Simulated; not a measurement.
# Li2SeF: from a guess to a relaxed structure, part 2 of 2

Aim: relax a trial structure of Li2SeF and see where it ends.

DFT PBE, scalar-relativistic, plane waves, PAW. The steps go on from the part before.

## Step 5: Spin check on a coarse mesh

Input file input.yaml:

```yaml
crystal:
  lattice:
    - [1.5681775001, 0.9053877018, 6.1491619467]
    - [-1.5681775001, 0.9053877018, 6.1491619467]
    - [0.0, -1.8107754037, 6.1491619467]
  atoms:
    - { symbol: Li, position: [0.2719990133, 0.2719990133, 0.2719990133] }
    - { symbol: Li, position: [0.7280009867, 0.7280009867, 0.7280009867] }
    - { symbol: Se, position: [0.5, 0.5, 0.5] }
    - { symbol: F, position: [0.0, 0.0, 0.0], spin: 1.0 }
basis:
  ecutwfc: 420
kpoints:
  mp_grid: { grid: [6, 6, 6] }
hamiltonian:
  xc: pbe
scf:
  occupations: { method: gaussian, width: 0.1 }
  lower_state_search: "off"
output:
  forces: true
  stress: true
  eigenvalues: true
  populations: true
magnetization:
  spin_polarized: true
```

Command:

```console
$ dft run input.yaml --threads 1 --pin off --max-ram 2560MiB --backend cpu --events-out ev --progress --plain --runs-dir out
```

The log of the run, cut to the lines that bear on the results:

```text
[...]
SCF converged after 14 iterations
Magnetization: 0.0000 μB (14.5000 up, 14.5000 down)
Absolute magnetization: 0.0000 μB (∫|ρ↑−ρ↓|, with the PAW one-centre terms)
Spin contamination: 0.0000 ħ² per cell (⟨S²⟩ above its minimum at these occupations)
[...]
  k-point 0 ↑: bands = ["-40.8131", "-40.8131", "-40.7151", "-40.7151", "-40.6837", "-39.6311", "-39.6111", "-17.8700", "-7.4471", "0.0821", "1.1671", "1.1671", "3.0715", "8.8640", "8.9048", "8.9048", "13.7768", "16.2608", "16.7240"]
[...]
--- Löwdin populations: 4 sites ---
  site symbol       q [e]    m [muB]
     0     Li      2.2860     0.0000
     1     Li      2.2860     0.0000
     2     Se     16.5500     0.0000
     3      F      7.7191    -0.0000
  spilling = 0.005480 (of n_electrons = 29.000000)
```

Wall time 6.9 s (1 thread of Arm Neoverse V1, shared host); peak memory 0.34 GiB.

Per atom:

| atom | Löwdin electrons |
| --- | --- |
| Li1 | 2.29 |
| Li2 | 2.29 |
| Se3 | 16.55 |
| F4 | 7.72 |

The Löwdin counts miss 0.16 of the 29 electrons, which the atomic orbitals do not span, so they are no charges.

The same cell is solved with trial moments on F. The largest site moment that stays is 0.00 μB and the cell's total 0.00 μB. The workflow keeps spin only above 0.25 μB on a site, so the next run goes without spin.

## Step 6: Full relaxation

The end of the coarse run is made exact in the group found at a tolerance of 0.06 Å and reduced to its primitive cell.

Input file input.yaml:

```yaml
crystal:
  lattice:
    - [1.5681775001, 0.9053877018, 6.1491619467]
    - [-1.5681775001, 0.9053877018, 6.1491619467]
    - [0.0, -1.8107754037, 6.1491619467]
  atoms:
    - { symbol: Li, position: [0.2719990133, 0.2719990133, 0.2719990133] }
    - { symbol: Li, position: [0.7280009867, 0.7280009867, 0.7280009867] }
    - { symbol: Se, position: [0.5, 0.5, 0.5] }
    - { symbol: F, position: [0.0, 0.0, 0.0] }
basis:
  ecutwfc: 420
kpoints:
  mp_grid: { grid: [18, 18, 18] }
hamiltonian:
  xc: pbe
scf:
  occupations: { method: gaussian, width: 0.1 }
output:
  forces: true
  stress: true
  eigenvalues: true
  write_density: true
  write_potential: true
  elf: true
  volumetric_format: npy
relax:
  adjacent_minimum: "off"
  f_tol: 0.01
  max_steps: 80
  cell: { stress_tol: 0.05 }
```

Command:

```console
$ dft run input.yaml --threads 1 --pin off --max-ram 2560MiB --backend cpu --events-out ev --progress --plain --runs-dir out
```

The log of the run:

```text
Warning: RAYON_NUM_THREADS=1 ignored (pool sized by the plan → 1); use --threads N
basis.fft_grid_basis auto: the FFT boxes are laid along the combinations [[1, -1, 0], [0, 1, 0], [0, -1, 1]] of the cell's own vectors, 3.136, 6.410 and 3.136 Å long. The dense box has 24×45×24 points. Along the cell's own vectors, as sized, it would have 45×45×45, 3.52 times as many. Of the 12 symmetry operations that the crystal satisfies within crystal.symmetry.tolerance (time reversal apart; of a slab, those that keep its plane) the dense box along the cell's own vectors carries 12, and the one as laid loses 8 of those. basis.fft_grid_basis: typed keeps the cell's own vectors: state it where this run's energies or levels are differenced outside the engine with another run's, or held beside a run that keeps those vectors. Those combinations have planes normal to reciprocal vector 3, as the cell's own vectors have. Each planar average written beside output.write_density, output.write_potential has a row for each plane of the box: 24. The volumetric files lie along those combinations, not along the cell's own vectors: a cube or XSF file states them, and fields.json those of NumPy files.
[... 10 set-up lines as earlier in the session ...]
Crystal: 4 atoms, lattice volume = 52.384 Å³
Basis set: ecut = 420 eV, 1011 PW (Γ), FFT grids on a1−a2, a2, −a2+a3, exchange–correlation on 48×90×48 points (8 copies of the dense FFT grid, shifted against one another)
Bands: 19, of which v1, the nominal top of the filled ones, is band 15 counted from 1 (14 counted from 0)
[... 1 set-up line as earlier in the session ...]
Space group: R-3m (ITA 166), of the structure as read, at distance tolerance 3.7e-5 Å
k-points: 580 of 5832
[... 10 set-up lines as earlier in the session ...]
SCF iter   1: F=—  HF=-6691.142077 eV  |F-HF|=—  |Δ(HF+E_count)|=         —  Δρ=1.15e-3  dr2=1.77e-3  ethr=1.77e-3  ⟨swp⟩=5.0  Hψ=46060  notcnv=0
preconditioner: auto → Kerker (q_TF=auto, 2.472 Å⁻¹)  [metal: Δε(μ)=0.086 eV  Ē_g=11.669 eV  σ=0.100 eV  W_gap=0.45  n_scr=16 (ndim 8)  ℏωp=18.5 eV  f_vac=0.000  D(μ)=1.18/eV (n_scr^D=2)]
SCF iter   2: F=—  HF=-6691.141856 eV  |F-HF|=—  |Δ(HF+E_count)|=   2.21e-4  Δρ=8.50e-4  dr2=1.03e-3  ethr=6.11e-6  ⟨swp⟩=2.2  Hψ=20057  notcnv=0
SCF iter   3: F=—  HF=-6691.141840 eV  |F-HF|=—  |Δ(HF+E_count)|=   1.62e-5  Δρ=4.25e-4  dr2=5.84e-4  ethr=3.54e-6  ⟨swp⟩=2.1  Hψ=14649  notcnv=0
SCF iter   4: F=—  HF=-6691.141653 eV  |F-HF|=—  |Δ(HF+E_count)|=   1.86e-4  Δρ=3.89e-4  dr2=2.36e-4  ethr=2.01e-6  ⟨swp⟩=1.3  Hψ=11000  notcnv=0
SCF iter   5: F=—  HF=-6691.141592 eV  |F-HF|=—  |Δ(HF+E_count)|=   6.12e-5  Δρ=2.51e-4  dr2=8.70e-5  ethr=8.14e-7  ⟨swp⟩=2.0  Hψ=11634  notcnv=0
SCF iter   6: F=—  HF=-6691.141581 eV  |F-HF|=—  |Δ(HF+E_count)|=   1.13e-5  Δρ=1.72e-4  dr2=1.87e-5  ethr=3.00e-7  ⟨swp⟩=2.0  Hψ=13141  notcnv=0
SCF iter   7: F=—  HF=-6691.141575 eV  |F-HF|=—  |Δ(HF+E_count)|=   6.17e-6  Δρ=4.96e-5  dr2=1.20e-6  ethr=6.44e-8  ⟨swp⟩=2.0  Hψ=18286  notcnv=0
SCF iter   8: F=-6691.141575 eV  HF=-6691.141575 eV  |F-HF|=3.49e-8  |Δ(HF+E_count)|=   4.55e-7  Δρ=1.07e-5  dr2=5.90e-8  ethr=3.45e-10  ⟨swp⟩=6.0  Hψ=63842  notcnv=0
SCF 1 converged in 8 iterations: F = -6691.141575 eV  dr2 = 5.90e-8
relax step   1: F+E_penalty+E_count = -6691.14157501 eV  Δ(F+E_penalty+E_count) = +0.000e0 eV  max|allowed force component| = 1.043e-2 eV/Å  Δτ_max = 0.0000 Å  P = -0.079 GPa  Ω = 52.384 Å³  (8 SCF iters, dr2 threshold 1.00e-7 eV, accepted)
Crystal: 4 atoms, lattice volume = 52.283 Å³
[... 2 set-up lines as earlier in the session ...]
iter 1 solved again at ethr=2.42e-7 eV; its pass at ethr=3.10e-3 eV (dr2=7.03e-5 eV) is discarded
SCF iter   1: F=—  HF=-6691.141784 eV  |F-HF|=—  |Δ(HF+E_count)|=         —  Δρ=3.39e-4  dr2=7.21e-5  ethr=2.42e-7  ⟨swp⟩=2.4  Hψ=57450  notcnv=0
preconditioner: auto → Kerker (q_TF=auto, 2.473 Å⁻¹)  [metal: Δε(μ)=0.090 eV  Ē_g=11.692 eV  σ=0.100 eV  W_gap=0.47  n_scr=16 (ndim 8)  ℏωp=18.5 eV  f_vac=0.001  D(μ)=1.16/eV (n_scr^D=2)]
SCF iter   2: F=—  HF=-6691.141790 eV  |F-HF|=—  |Δ(HF+E_count)|=   6.11e-6  Δρ=1.91e-4  dr2=3.79e-5  ethr=2.42e-7  ⟨swp⟩=1.0  Hψ=11020  notcnv=0
SCF iter   3: F=—  HF=-6691.141784 eV  |F-HF|=—  |Δ(HF+E_count)|=   6.38e-6  Δρ=1.04e-4  dr2=1.98e-5  ethr=1.31e-7  ⟨swp⟩=1.0  Hψ=11020  notcnv=0
SCF iter   4: F=—  HF=-6691.141777 eV  |F-HF|=—  |Δ(HF+E_count)|=   6.90e-6  Δρ=6.27e-5  dr2=6.14e-6  ethr=6.83e-8  ⟨swp⟩=2.3  Hψ=14825  notcnv=0
SCF iter   5: F=—  HF=-6691.141775 eV  |F-HF|=—  |Δ(HF+E_count)|=   2.22e-6  Δρ=1.74e-5  dr2=1.85e-7  ethr=2.12e-8  ⟨swp⟩=2.6  Hψ=15544  notcnv=0
SCF iter   6: F=—  HF=-6691.141775 eV  |F-HF|=—  |Δ(HF+E_count)|=   1.11e-7  Δρ=8.65e-6  dr2=3.76e-8  ethr=1.74e-10  ⟨swp⟩=8.0  Hψ=72172  notcnv=0
SCF iter   7: F=-6691.141775 eV  HF=-6691.141775 eV  |F-HF|=2.03e-9  |Δ(HF+E_count)|=   1.94e-8  Δρ=3.28e-6  dr2=6.70e-9  ethr=1.30e-10  ⟨swp⟩=7.3  Hψ=59441  notcnv=0
SCF 2 converged in 7 iterations: F = -6691.141775 eV  dr2 = 6.70e-9
relax step   2: F+E_penalty+E_count = -6691.14177482 eV  Δ(F+E_penalty+E_count) = -1.998e-4 eV  max|allowed force component| = 4.866e-3 eV/Å  Δτ_max = 0.0028 Å  P = +0.036 GPa  Ω = 52.283 Å³  energy of the carried Pulay correction = +1.402e-4 eV  (7 SCF iters, dr2 threshold 5.05e-8 eV, accepted)
Crystal: 4 atoms, lattice volume = 52.315 Å³
iter 1 solved again at ethr=2.51e-8 eV; its pass at ethr=3.10e-3 eV (dr2=7.27e-6 eV) is discarded
SCF iter   1: F=—  HF=-6691.141742 eV  |F-HF|=—  |Δ(HF+E_count)|=         —  Δρ=1.10e-4  dr2=7.58e-6  ethr=2.51e-8  ⟨swp⟩=2.2  Hψ=57335  notcnv=0
preconditioner: auto → Kerker (q_TF=auto, 2.473 Å⁻¹)  [metal: Δε(μ)=0.089 eV  Ē_g=11.693 eV  σ=0.100 eV  W_gap=0.46  n_scr=16 (ndim 8)  ℏωp=18.5 eV  f_vac=0.001  D(μ)=1.16/eV (n_scr^D=2)]
SCF iter   2: F=—  HF=-6691.141750 eV  |F-HF|=—  |Δ(HF+E_count)|=   8.07e-6  Δρ=6.10e-5  dr2=3.89e-6  ethr=2.51e-8  ⟨swp⟩=1.0  Hψ=11020  notcnv=0
SCF iter   3: F=—  HF=-6691.141750 eV  |F-HF|=—  |Δ(HF+E_count)|=   5.74e-7  Δρ=3.23e-5  dr2=2.00e-6  ethr=1.34e-8  ⟨swp⟩=1.0  Hψ=11020  notcnv=0
SCF iter   4: F=—  HF=-6691.141749 eV  |F-HF|=—  |Δ(HF+E_count)|=   6.94e-7  Δρ=1.97e-5  dr2=6.15e-7  ethr=6.88e-9  ⟨swp⟩=2.4  Hψ=14655  notcnv=0
SCF iter   5: F=—  HF=-6691.141749 eV  |F-HF|=—  |Δ(HF+E_count)|=   2.28e-7  Δρ=5.73e-6  dr2=2.40e-8  ethr=2.12e-9  ⟨swp⟩=2.7  Hψ=16675  notcnv=0
SCF iter   6: F=-6691.141749 eV  HF=-6691.141749 eV  |F-HF|=5.55e-9  |Δ(HF+E_count)|=   1.19e-8  Δρ=3.14e-6  dr2=5.15e-9  ethr=4.01e-11  ⟨swp⟩=6.6  Hψ=56257  notcnv=0
SCF 3 converged in 6 iterations: F = -6691.141749 eV  dr2 = 5.15e-9
  Residual-converged pass: ⟨swp⟩=1.4  Hψ=14147  notcnv=0  max |occ|·‖R‖ = 7.1e-9 eV (tolerance 1.0e-8 eV)  dr2=5.15e-9  dr2_onsite=6.32e-9  max |Δocc| = 1.5e-11
relax step   3: F+E_penalty+E_count = -6691.14174860 eV  Δ(F+E_penalty+E_count) = +2.622e-5 eV  max|allowed force component| = 3.852e-5 eV/Å  Δτ_max = 0.0009 Å  P = -0.000 GPa  Ω = 52.315 Å³  energy of the carried Pulay correction = +9.583e-5 eV  (6 SCF iters, dr2 threshold 1.16e-8 eV, accepted)
Initial wavefunctions: pseudopotential atomic-orbital guess (no wavefunctions were taken with the density)
iter 1 solved again at ethr=1.33e-7 eV; its pass at ethr=3.10e-3 eV (dr2=3.86e-5 eV) is discarded
SCF iter   1: F=—  HF=-6691.141481 eV  |F-HF|=—  |Δ(HF+E_count)|=         —  Δρ=1.41e-4  dr2=2.27e-7  ethr=1.33e-7  ⟨swp⟩=2.4  Hψ=69694  notcnv=0
preconditioner: auto → Kerker (q_TF=auto, 2.473 Å⁻¹)  [metal: Δε(μ)=0.089 eV  Ē_g=11.692 eV  σ=0.100 eV  W_gap=0.46  n_scr=16 (ndim 8)  ℏωp=18.5 eV  f_vac=0.001  D(μ)=1.16/eV (n_scr^D=2)]
SCF iter   2: F=—  HF=-6691.141612 eV  |F-HF|=—  |Δ(HF+E_count)|=   1.30e-4  Δρ=7.13e-5  dr2=5.84e-8  ethr=7.84e-10  ⟨swp⟩=2.0  Hψ=16595  notcnv=0
SCF iter   3: F=—  HF=-6691.141652 eV  |F-HF|=—  |Δ(HF+E_count)|=   4.08e-5  Δρ=2.96e-6  dr2=1.18e-9  ethr=2.01e-10  ⟨swp⟩=2.0  Hψ=15307  notcnv=0
SCF iter   4: F=—  HF=-6691.141653 eV  |F-HF|=—  |Δ(HF+E_count)|=   5.34e-8  Δρ=6.17e-7  dr2=4.66e-10  ethr=4.06e-12  ⟨swp⟩=2.0  Hψ=19400  notcnv=0
SCF iter   5: F=—  HF=-6691.141653 eV  |F-HF|=—  |Δ(HF+E_count)|=  3.00e-10  Δρ=2.91e-7  dr2=1.67e-10  ethr=1.61e-12  ⟨swp⟩=2.0  Hψ=13758  notcnv=0
SCF iter   6: F=—  HF=-6691.141653 eV  |F-HF|=—  |Δ(HF+E_count)|=  2.18e-11  Δρ=2.32e-7  dr2=4.10e-11  ethr=1.00e-12  ⟨swp⟩=1.8  Hψ=11634  notcnv=0
SCF iter   7: F=-6691.141653 eV  HF=-6691.141653 eV  |F-HF|=2.09e-11  |Δ(HF+E_count)|=  1.91e-11  Δρ=1.72e-7  dr2=2.29e-11  ethr=1.00e-12  ⟨swp⟩=4.9  Hψ=39942  notcnv=0
SCF 4 converged in 7 iterations: F = -6691.141653 eV  dr2 = 2.29e-11
relax step   4: F+E_penalty+E_count = -6691.14165252 eV  Δ(F+E_penalty+E_count) = +9.609e-5 eV  max|allowed force component| = 4.028e-5 eV/Å  Δτ_max = 0.0000 Å  P = -0.004 GPa  Ω = 52.315 Å³  stress off target by 8.88e-3 GPa  SCF on the basis re-selected at this cell (its energy is not comparable with the rows above)  (7 SCF iters)
basis re-selected at this cell: Δ(F+E_penalty+E_count) = +9.609e-5 eV, ΔP = -0.004 GPa vs the last step (what re-selecting the basis moved, of the pressure what is left beyond the Pulay correction that the steps carried, after the strain that the cell walked since its last selection, with what the two solves' SCF thresholds leave and, on support functions, any second-order correction that the steps lacked; it is no measure of the basis error at this ecutwfc). This SCF's stress stands 8.88e-3 GPa from its target on what of the cell is left free (relax.cell.stress_tol is 5.00e-2 GPa) and its largest allowed force component is 4.03e-5 eV/Å (relax.f_tol is 1.00e-2 eV/Å): within both
SCF converged after 7 iterations
Free energy (F): -6691.141653 eV
Harris-Foulkes:  -6691.141653 eV  (|F-HF|=2.09e-11)
Internal energy: -6691.135843 eV  (E = F + TS)
E sigma→0 (E₀):  -6691.138748 eV
Entropy (-TS):   -0.005810 eV (-1.452 meV/atom)
Fermi energy:    6.912137 eV
--- Per-component energies (eV) ---
  E_band       = -589.746971
  E_kinetic    = 370.125562
  E_local      = -3287.223683  (includes V_loc(G=0)·N_el)
  E_nonlocal   = -588.605329
  E_hartree    = 1509.423801
  E_xc         = -207.113528
  E_vxc        = -230.245924  (∫ρ·V_xc dr)
  E_paw        = -2153.830554  (= ΣΔE_a)
  E_vpaw       = 127.353477  (= ΣTr[D̂ρ^β])
  E_aug_tail   = 0.001294  (compensation charges beyond the density's cutoff)
  E_ewald      = -2333.913405
  E_smearing   = -0.005810  (= −TS)
  E_closure    = 0.000000  (closes the sum)
  Σ components = -6691.141653   (vs F -6691.141653, Δ=0.00e0)
--- Forces (eV/Å), atoms counted from 1 ---
  atom   1  Li     0.00000000    -0.00000000     0.00004028
  atom   2  Li     0.00000000     0.00000000    -0.00004028
  atom   3  Se    -0.00000000     0.00000000     0.00000000
  atom   4  F      0.00000000     0.00000000     0.00000000
  max |Σ_I F_I| component: 6.78e-21 eV/Å
--- Stress (GPa, compression-positive) ---
       -0.008884      -0.000000      -0.000000
       -0.000000      -0.008884      -0.000000
       -0.000000      -0.000000       0.005395
  P = ⅓ Tr σ = -0.0041 GPa (-0.041 kbar)
--- Band table (eV; the first three rows and the last of 580) ---
  k-point 0: bands = ["-40.7921", "-40.7921", "-40.6989", "-40.6989", "-40.6693", "-39.6172", "-39.5974", "-17.8556", "-7.4427", "0.0925", "1.1886", "1.1886", "3.0728", "8.8815", "8.9413", "8.9413", "13.7951", "16.2937", "16.7260"]
  k-point 1: bands = ["-40.7921", "-40.7919", "-40.6990", "-40.6989", "-40.6692", "-39.6167", "-39.5972", "-17.8507", "-7.3965", "0.1084", "1.1344", "1.1775", "3.1004", "8.5662", "8.8560", "8.9529", "13.9228", "16.5176", "16.5332"]
  k-point 2: bands = ["-40.7921", "-40.7912", "-40.6993", "-40.6990", "-40.6689", "-39.6153", "-39.5966", "-17.8368", "-7.2593", "0.1540", "0.9823", "1.1454", "3.1822", "7.6453", "8.6250", "9.1579", "14.1701", "16.0947", "16.6366"]
  k-point 579: bands = ["-40.7921", "-40.7921", "-40.6989", "-40.6989", "-40.6693", "-39.6171", "-39.5975", "-17.8554", "-7.4608", "0.5456", "1.1886", "1.1886", "2.3195", "8.9338", "8.9338", "10.1608", "11.9851", "15.7034", "17.6627"]
--- Relaxed structure (3 steps of the walk, 3 accepted, 1 SCFs on fresh bases) ---
  F+E_penalty+E_count = -6691.14165252 eV   max|allowed force component| = 4.028e-5 eV/Å   (the final SCF, on the basis selected at the relaxed cell)
  cell:  # Å, volume = 52.3148 Å³
    - [1.5664673515724221, 0.9044003470904179, 6.154477928128232]
    - [-1.5664673515724221, 0.9044003470904179, 6.154477928128232]
    - [-5.143587639321593e-20, -1.808800694230878, 6.154477928120878]
  atoms:
    - { symbol: Li, position: [0.271894349615614, 0.271894349615614, 0.271894349615614] }
    - { symbol: Li, position: [0.7281056503843858, 0.7281056503843858, 0.7281056503843859] }
    - { symbol: Se, position: [0.5, 0.5, 0.5] }
    - { symbol: F, position: [2.938617711612519e-21, 2.9386177116125555e-21, 2.938617711585853e-21] }
```

Wall time 2.5 min (1 thread of Arm Neoverse V1, shared host); peak memory 0.76 GiB.

Step by step:

```csv
step,energy from step 1 (eV/cell),largest force component (eV/Å),pressure (GPa),volume (Å³)
1,0.0000,0.0104,-0.08,52.38
2,-0.0002,0.0049,0.04,52.28
3,-0.0002,0.0000,0.00,52.31
4,-0.0001,0.0000,0.00,52.31
```

Step 1 is the start. Step 4 repeats the geometry before it on a plane-wave basis chosen anew for that cell, so its energy need not be comparable with the rows above.

Lengths and angles in the start's conventional setting:

|  | before | after | change |
| --- | --- | --- | --- |
| a (Å) | 3.136 | 3.133 | -0.1 % |
| b (Å) | 3.136 | 3.133 | -0.1 % |
| c (Å) | 18.447 | 18.463 | +0.1 % |
| volume (Å³/atom) | 13.10 | 13.08 | -0.1 % |
| shortest distance (Å) | 2.135 | 2.135 | 0.0 % |
| space group (0.01 Å) | R-3m | R-3m | same |

The run keeps the 12 symmetry operations of the start, so it could not have lowered the symmetry.

The maps below are laid out on this run's own conventional cell (a, b, c = 3.133, 3.133, 18.463 Å).

Density in a lattice plane of the grid's cell (edges 3.13 and 18.46 Å, at 0.000 of the third edge), which holds Li and Se and F.

Ten even steps from ' ' (0.03 e/Å³) to '@' (41.50 e/Å³):
```
            
            
            
            
            
            
            
            
            
@@..      ..
            
            
            
            
            
            
            
            
            
--          
```
Columns run along the first of these edges and rows up along the second, over one cell in 6 and 20 even steps from the bottom left corner. Atoms in the plane (fractional): Li at (0.00, 0.27), Li at (0.00, 0.73), Se at (0.00, 0.50), F at (0.00, 0.00).

ELF in the same plane.

Values, 12 rows by 6 columns:
```
0.03 0.04 0.10 0.12 0.11 0.04
0.12 0.34 0.68 0.74 0.68 0.34
0.72 0.13 0.11 0.20 0.11 0.13
0.01 0.07 0.48 0.66 0.48 0.07
0.70 0.54 0.12 0.02 0.11 0.54
0.10 0.57 0.67 0.24 0.67 0.57
0.70 0.54 0.11 0.02 0.12 0.54
0.01 0.07 0.48 0.66 0.48 0.07
0.72 0.13 0.11 0.20 0.11 0.13
0.12 0.34 0.68 0.74 0.68 0.34
0.03 0.04 0.11 0.12 0.10 0.04
0.40 0.79 0.48 0.03 0.48 0.79
```
Columns run along the first of these edges and rows up along the second, over one cell in 6 and 12 even steps from the bottom left corner. Atoms in the plane (fractional): Li at (0.00, 0.27), Li at (0.00, 0.73), Se at (0.00, 0.50), F at (0.00, 0.00).

Both are smooth fields of the valence electrons: close to the nuclei they are not physical.

The highest ELF values outside the cores: 0.85 beside Se, off the lines to its neighbours, 0.9 Å from Se; 0.82 in the shell around F, 0.6 Å from F.

## Step 7: A run with other settings

Input file input.yaml:

```yaml
crystal:
  lattice:
    - [1.5664673516, 0.9044003471, 6.1544779281]
    - [-1.5664673516, 0.9044003471, 6.1544779281]
    - [0.0, -1.8088006942, 6.1544779281]
  atoms:
    - { symbol: Li, position: [0.2718943496, 0.2718943496, 0.2718943496] }
    - { symbol: Li, position: [0.7281056504, 0.7281056504, 0.7281056504] }
    - { symbol: Se, position: [0.5, 0.5, 0.5] }
    - { symbol: F, position: [0.0, 0.0, 0.0] }
basis:
  ecutwfc: 420
kpoints:
  mp_grid: { grid: [18, 18, 18] }
hamiltonian:
  xc: pbe
scf:
  occupations: { method: methfessel_paxton, width: 2.0 }
  max_iter: 75
output:
  forces: true
  eigenvalues: true
  stress: true
```

Command:

```console
$ dft run input.yaml --threads 1 --pin off --max-ram 2560MiB --backend cpu --events-out ev --progress --plain --runs-dir out
```

The log of the run, cut to the lines that bear on the results:

```text
Warning: RAYON_NUM_THREADS=1 ignored (pool sized by the plan → 1); use --threads N
[...]
band count auto-derived: 24 (N_el = 29.0; filled up to band 15; 19 by the electrons, moments and atoms)
[...]
[... 3 set-up lines as earlier in the session ...]
[...]
  atom   1  Li     0.00000000     0.00000000    -0.01033571
  atom   2  Li     0.00000000    -0.00000000     0.01033571
  atom   3  Se    -0.00000000     0.00000000    -0.00000000
  atom   4  F      0.00000000     0.00000000    -0.00000000
[...]
--- Stress (GPa, compression-positive) ---
       -0.040185       0.000000       0.000000
        0.000000      -0.040185      -0.000000
        0.000000      -0.000000      -0.136899
  P = ⅓ Tr σ = -0.0724 GPa (-0.724 kbar)
--- Band table (eV; the first three rows and the last of 580) ---
[... band rows left out ...]
[...]
```

It took 36 s on 1 thread of Arm Neoverse V1, shared host; peak memory 0.75 GiB.

## Step 8: Can this result be trusted?

The program finished normally. Convergence says nothing about whether the input makes sense.

Look at the input: scf.occupations.method is methfessel_paxton; scf.occupations.width is 2.0. A smearing of this width stands for electrons at many thousands of kelvin; it empties bonding states and fills antibonding ones.

To undo it: set scf.occupations.method to gaussian and scf.occupations.width to 0.1.

| run | ending | energy change | pressure (GPa) | gap (eV) | force (eV/Å) | cycles | time |
| --- | --- | --- | --- | --- | --- | --- | --- |
| step 6 | converged | 0 | 0.0 | 0.00 | 0.00 | - | 2.5 min |
| altered | converged | -10.4 meV/atom (σ→0) | -0.1 | 0.00 | 0.01 | 9 | 36 s |

Changing the smearing moves the energy by -10.4 meV/atom (σ→0 values).

## Step 9: Outcome

What follows sums up all 2 parts. Changes of volume or cell count from the first structure of part 1.

| quantity | value |
| --- | --- |
| symmetry at the end (tolerance 0.05 Å) | space group R-3m (No. 166) |
| conventional cell | a = 3.133 Å, b = 3.133 Å, c = 18.463 Å, α = 90.00°, β = 90.00°, γ = 120.00° |
| volume | 13.08 Å³/atom |
| energy over the elements (uncorrected; H, N, O, F and Cl as molecules) | -1.77 eV/atom |
| gap on the mesh | none (metal) |

**Reading.** The space group R-3m (No. 166) is kept, and the volume per atom shrinks by 1.9 % from the first guess. It lies below the elements, which doesn't yet make it stable: competing phases were not computed in this session. No finished test with a distortion of lower symmetry is shown, so the end may be a saddle point. A spin-polarised run here lost its starting moments, which speaks against magnetism, though one start doesn't rule it out. Other magnetic orders were not searched.
